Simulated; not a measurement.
# ScGa4: what a guessed cell relaxes into, part 2 of 2

Aim: relax a trial structure of ScGa4 and see where it ends.

DFT PBE, scalar-relativistic, plane waves, PAW. The steps go on from the part before.

**4. Spin check on a coarse mesh**

Input file input.yaml:

```yaml
crystal:
  lattice:
    - [5.8445942076, 0.0, 0.0]
    - [0.0, 5.8445942076, 0.0]
    - [0.0, 0.0, 2.9851621984]
  atoms:
    - { symbol: Sc, position: [0.0, 0.0, 0.5], spin: 1.0 }
    - { symbol: Ga, position: [0.2015757688, 0.5, 0.0] }
    - { symbol: Ga, position: [0.7984242312, 0.5, 0.0] }
    - { symbol: Ga, position: [0.5, 0.2015757688, 0.0] }
    - { symbol: Ga, position: [0.5, 0.7984242312, 0.0] }
basis:
  ecutwfc: 420
kpoints:
  mp_grid: { grid: [4, 4, 6] }
hamiltonian:
  xc: pbe
scf:
  occupations: { method: gaussian, width: 0.1 }
  lower_state_search: "off"
output:
  forces: true
  stress: true
  eigenvalues: true
  populations: true
magnetization:
  spin_polarized: true
```

Command:

```bash
$ dft run input.yaml --threads 1 --pin off --max-ram 2560MiB --backend cpu --events-out ev --progress --plain --runs-dir out
```

Standard output, shortened:

```text
[...]
SCF converged after 16 iterations
Magnetization: -0.0000 μB (31.5000 up, 31.5000 down)
Absolute magnetization: 0.0000 μB (∫|ρ↑−ρ↓|, with the PAW one-centre terms)
Spin contamination: 0.0000 ħ² per cell (⟨S²⟩ above its minimum at these occupations)
Per-site moments (μB) at R_I (Å): [(-1.9966939754475114e-6, 1.23137940684), (-2.7881209138177237e-7, 0.9719560708448224), (-2.7881209138177195e-7, 0.9719560708448224), (-2.7881209126147765e-7, 0.9719560708448224), (-2.7881209126147733e-7, 0.9719560708448224)]
Free energy (F): -17267.794926 eV
[...]
E sigma→0 (E₀):  -17267.788577 eV
Entropy (-TS):   -0.012698 eV (-2.540 meV/atom)
Fermi energy:    9.523006 eV
[...]
--- Forces (eV/Å), atoms counted from 1 ---
  atom   1  Sc     0.00000000     0.00000000     0.00000000
  atom   2  Ga    -0.00201258     0.00000000    -0.00000000
  atom   3  Ga     0.00201258     0.00000000     0.00000000
  atom   4  Ga     0.00000000    -0.00201258    -0.00000000
  atom   5  Ga    -0.00000000     0.00201258     0.00000000
[...]
--- Stress (GPa, compression-positive) ---
        0.068923      -0.000000      -0.000000
       -0.000000       0.068923      -0.000000
       -0.000000      -0.000000       0.233018
  P = ⅓ Tr σ = 0.1236 GPa (1.236 kbar)
--- Band table (eV; the first three rows and the last of 48) ---
[...]
--- Löwdin populations: 5 sites ---
  site symbol       q [e]    m [muB]
     0     Sc     10.1711    -0.0000
     1     Ga     13.1834    -0.0000
     2     Ga     13.1834    -0.0000
     3     Ga     13.1834    -0.0000
     4     Ga     13.1834    -0.0000
  spilling = 0.001513 (of n_electrons = 63.000000)
```

Run time: 18 s. Hardware: 1 thread of Arm Neoverse V2, shared host; peak memory 0.44 GiB.

Site by site:

| atom | Löwdin electrons |
| --- | --- |
| Sc1 | 10.17 |
| Ga2 | 13.18 |
| Ga3 | 13.18 |
| Ga4 | 13.18 |
| Ga5 | 13.18 |

The same cell is solved with trial moments on Sc. The largest site moment that stays is 0.00 μB and the cell's total 0.00 μB. The workflow keeps spin only above 0.25 μB on a site, so the next run goes without spin.

**5. Final relaxation**

The end of the coarse run is made exact in the group found at a tolerance of 0.06 Å and reduced to its primitive cell.

Input file input.yaml:

```yaml
crystal:
  lattice:
    - [5.8445942076, 0.0, 0.0]
    - [0.0, 5.8445942076, 0.0]
    - [0.0, 0.0, 2.9851621984]
  atoms:
    - { symbol: Sc, position: [0.0, 0.0, 0.5] }
    - { symbol: Ga, position: [0.2015757688, 0.5, 0.0] }
    - { symbol: Ga, position: [0.7984242312, 0.5, 0.0] }
    - { symbol: Ga, position: [0.5, 0.2015757688, 0.0] }
    - { symbol: Ga, position: [0.5, 0.7984242312, 0.0] }
basis:
  ecutwfc: 420
kpoints:
  mp_grid: { grid: [6, 6, 12] }
hamiltonian:
  xc: pbe
scf:
  occupations: { method: gaussian, width: 0.1 }
output:
  forces: true
  stress: true
  eigenvalues: true
  write_density: true
  write_potential: true
  elf: true
  volumetric_format: npy
relax:
  adjacent_minimum: "off"
  f_tol: 0.01
  max_steps: 80
  cell: { stress_tol: 0.05 }
```

Command:

```bash
$ dft run input.yaml --threads 1 --pin off --max-ram 2560MiB --backend cpu --events-out ev --progress --plain --runs-dir out
```

Standard output, shortened:

```text
Warning: RAYON_NUM_THREADS=1 ignored (pool sized by the plan → 1); use --threads N
[...]
[... 4 set-up lines as earlier in the session ...]
[...]
Crystal: 5 atoms, lattice volume = 101.971 Å³
Basis set: ecut = 420 eV, 1965 PW (Γ), exchange–correlation on 80×80×40 points (8 copies of the dense FFT grid, shifted against one another)
Bands: 38, of which v1, the nominal top of the filled ones, is band 32 counted from 1 (31 counted from 0)
[... 1 set-up line as earlier in the session ...]
Space group: P4/mmm (ITA 123), of the structure as read, at distance tolerance 4.7e-5 Å
k-points: 70 of 432
[...]
SCF iter   1: F=—  HF=-17267.746083 eV  |F-HF|=—  |Δ(HF+E_count)|=         —  Δρ=1.96e-3  dr2=3.35e-3  ethr=1.77e-3  ⟨swp⟩=5.8  Hψ=10827  notcnv=0
[...]
        0.000000       0.028090       0.000000
       -0.000000       0.000000      -0.014982
  P = ⅓ Tr σ = 0.0137 GPa (0.137 kbar)
--- Band table (eV; the first three rows and the last of 70) ---
[...]
--- Relaxed structure (3 steps of the walk, 3 accepted, 1 SCFs on fresh bases) ---
  F+E_penalty+E_count = -17267.74711139 eV   max|allowed force component| = 2.109e-3 eV/Å   (the final SCF, on the basis selected at the relaxed cell)
  cell:  # Å, volume = 102.6771 Å³
    - [5.851947097106747, 2.258779852460918e-35, 1.0842143291812408e-33]
    - [-3.7646330874348636e-35, 5.851947097106747, 6.023412939895782e-35]
    - [6.1529899167846195e-34, 3.07649495839231e-35, 2.998285543334295]
  atoms:
    - { symbol: Sc, position: [-7.42020495503804e-21, -3.710102477519086e-21, 0.49999999999999994] }
    - { symbol: Ga, position: [0.2017756402992447, 0.5, -2.883092732312303e-35] }
    - { symbol: Ga, position: [0.7982243597007551, 0.5, 1.9556643009391152e-35] }
    - { symbol: Ga, position: [0.5, 0.2017756402992447, 7.197651086961487e-35] }
    - { symbol: Ga, position: [0.5, 0.7982243597007551, -2.4798629795413504e-35] }
```

Wall time 56 s (1 thread of Arm Neoverse V2, shared host); peak memory 0.5 GiB.

Step by step:

```csv
step,E - E(step 1) (eV/cell),largest force component (eV/Å),pressure (GPa),volume (Å³)
1,0.0000,0.0297,0.37,101.97
2,-0.0007,0.0151,0.01,102.69
3,-0.0007,0.0021,0.01,102.68
4,-0.0009,0.0021,0.01,102.68
```

Step 1 is the start. Step 4 repeats the geometry before it on a plane-wave basis chosen anew for that cell, so its energy need not be comparable with the rows above.

|  | before | after | change |
| --- | --- | --- | --- |
| a (Å) | 5.845 | 5.852 | +0.1 % |
| b (Å) | 5.845 | 5.852 | +0.1 % |
| c (Å) | 2.985 | 2.998 | +0.4 % |
| volume (Å³/atom) | 20.39 | 20.54 | +0.7 % |
| shortest distance (Å) | 2.356 | 2.362 | +0.2 % |
| space group (0.01 Å) | P4/mmm | P4/mmm | same |

Forces and stress were held to the start's 16 operations: a distortion of lower symmetry was not tested.

Density in a lattice plane of the grid's cell (edges 5.85 and 5.85 Å, at 0.000 of the third edge), which holds Ga.

Ten even steps from ' ' (0.09 e/Å³) to '@' (52.06 e/Å³):
```
                                                
                                                
                      ::==::                    
                    ..++@@++..                  
                      ::==::                    
                                                
                                                
                                                
        ::--..                      ..--::      
      ..**@@==                      ==@@**..    
        ::--..                      ..--::      
                                                
                                                
                                                
                      ::==::                    
                    ..++@@++..                  
                      ::==::                    
                                                
                                                
                                                
```
Columns run along the first of these edges and rows up along the second, over one cell in 24 and 20 even steps from the bottom left corner. Atoms in the plane (fractional): Ga at (0.20, 0.50), Ga at (0.80, 0.50), Ga at (0.50, 0.20), Ga at (0.50, 0.80).

ELF in the same plane.

Ten even steps from ' ' (0.05) to '@' (0.55):
```
%%%%####******##%%##**********##%%##******####%%
######**++****##**++==--::--==++**##****++**####
******++++**##**++==::      ::==++**##**++++****
**++++****##%%##++--    %%    --++##%%##****++++
******####%%@@%%**==..      ..==**%%@@%%####****
######****##%%@@%%**==::..::==**%%@@%%##****####
@@%%**++====++##%%%%**++==++**%%%%##++====++**%%
@@##++==::::--==**%%%%**++**%%%%**==--::::==++##
@@**==..      ::++**##**++**##**++::      ..==**
@@**--    **  ..==++**++==++**++==..  **    --**
@@**==..      ::++**##**++**##**++::      ..==**
@@##++==::::--==**%%%%**++**%%%%**==--::::==++##
@@%%**++====++##%%%%**++==++**%%%%##++====++**%%
######****##%%@@%%**==::..::==**%%@@%%##****####
******####%%@@%%**==..      ..==**%%@@%%####****
**++++****##%%##++--    %%    --++##%%##****++++
******++++**##**++==::      ::==++**##**++++****
######**++****##**++==--::--==++**##****++**####
%%%%####******##%%##**********##%%##******####%%
%%%%%%##******##%%@@@@@@@@@@@@@@%%##******##%%%%
```
Columns run along the first of these edges and rows up along the second, over one cell in 24 and 20 even steps from the bottom left corner. Atoms in the plane (fractional): Ga at (0.20, 0.50), Ga at (0.80, 0.50), Ga at (0.50, 0.20), Ga at (0.50, 0.80).

Both are smooth fields of the valence electrons: close to the nuclei they are not physical.

The highest ELF values outside the cores: 0.56 between the atoms, 1.3 Å from Ga; 0.47 on the Sc–Sc line, 1.5 Å from Sc.

**6. Changed: symmetry.detect false**

Input file input.yaml:

```yaml
crystal:
  lattice:
    - [5.8519470971, 0.0, 0.0]
    - [0.0, 5.8519470971, 0.0]
    - [0.0, 0.0, 2.9982855433]
  atoms:
    - { symbol: Sc, position: [0.0, 0.0, 0.5] }
    - { symbol: Ga, position: [0.2017756403, 0.5, 0.0] }
    - { symbol: Ga, position: [0.7982243597, 0.5, 0.0] }
    - { symbol: Ga, position: [0.5, 0.2017756403, 0.0] }
    - { symbol: Ga, position: [0.5, 0.7982243597, 0.0] }
  symmetry: { detect: false }
basis:
  ecutwfc: 420
kpoints:
  mp_grid: { grid: [6, 6, 12] }
hamiltonian:
  xc: pbe
scf:
  occupations: { method: gaussian, width: 0.1 }
output:
  forces: true
  eigenvalues: true
  stress: true
```

Command:

```bash
$ dft run input.yaml --threads 1 --pin off --max-ram 2560MiB --backend cpu --events-out ev --progress --plain --runs-dir out
```

Standard output, shortened:

```text
Warning: RAYON_NUM_THREADS=1 ignored (pool sized by the plan → 1); use --threads N
[...]
[... 4 set-up lines as earlier in the session ...]
[...]
Crystal: 5 atoms, lattice volume = 102.677 Å³
Basis set: ecut = 420 eV, 1983 PW (Γ), exchange–correlation on 80×80×48 points (8 copies of the dense FFT grid, shifted against one another)
Bands: 38, of which v1, the nominal top of the filled ones, is band 32 counted from 1 (31 counted from 0)
Symmetry: 1 space group operations
k-points: 220 of 432 (time reversal used)
[...]
SCF iter   1: F=—  HF=-17267.746948 eV  |F-HF|=—  |Δ(HF+E_count)|=         —  Δρ=1.92e-3  dr2=3.31e-3  ethr=1.77e-3  ⟨swp⟩=5.9  Hψ=34683  notcnv=0
[...]
SCF iter   7: F=-17267.747111 eV  HF=-17267.747111 eV  |F-HF|=4.69e-9  |Δ(HF+E_count)|=   1.23e-8  Δρ=1.70e-6  dr2=6.60e-9  ethr=1.59e-10  ⟨swp⟩=7.0  Hψ=31891  notcnv=0
[...]
SCF converged after 7 iterations
Free energy (F): -17267.747111 eV
[...]
E sigma→0 (E₀):  -17267.739834 eV
Entropy (-TS):   -0.014555 eV (-2.911 meV/atom)
Fermi energy:    9.471203 eV
[...]
--- Forces (eV/Å), atoms counted from 1 ---
  atom   1  Sc    -0.00000031    -0.00000051     0.00000058
  atom   2  Ga     0.00212120    -0.00000008    -0.00000000
  atom   3  Ga    -0.00212119     0.00000011     0.00000001
  atom   4  Ga    -0.00000009     0.00212127    -0.00000001
  atom   5  Ga     0.00000009    -0.00212125     0.00000001
[...]
--- Stress (GPa, compression-positive) ---
        0.028116      -0.000002       0.000000
       -0.000002       0.028116       0.000000
        0.000000       0.000000      -0.014897
  P = ⅓ Tr σ = 0.0138 GPa (0.138 kbar)
--- Band table (eV; the first three rows and the last of 220) ---
[...]
```

Run time: 65 s. Hardware: 1 thread of Arm Neoverse V2, shared host; peak memory 0.79 GiB.

| run | ending | energy change | pressure (GPa) | gap (eV) | force (eV/Å) | cycles | time |
| --- | --- | --- | --- | --- | --- | --- | --- |
| step 5 | converged | 0 | 0.0 | 0.00 | 0.00 | - | 56 s |
| variant | converged | 0.0 meV/atom | 0.0 | 0.00 | 0.00 | 7 | 65 s |

The changed use of symmetry doesn't alter the result here (within 0.5 meV/atom).

**7. Summary of results**

This closing draws on all 2 parts. Changes of volume or cell count from the first structure of part 1.

| quantity | value |
| --- | --- |
| symmetry at the end (tolerance 0.05 Å) | space group P4/mmm (No. 123) |
| conventional cell | a = 5.852 Å, b = 5.852 Å, c = 2.998 Å, α = 90.00°, β = 90.00°, γ = 90.00° |
| volume | 20.54 Å³/atom |
| energy over the elements | +0.03 eV/atom |
| gap on the mesh | none (metal) |

**Reading.** The space group P4/mmm (No. 123) is kept, and the volume per atom grows by 11.0 % from the first guess. The formation energy of this structure is too near zero to say whether it is bound against the elements. No finished test with a distortion of lower symmetry is shown, so the end may be a saddle point. Other magnetic orders were not searched.
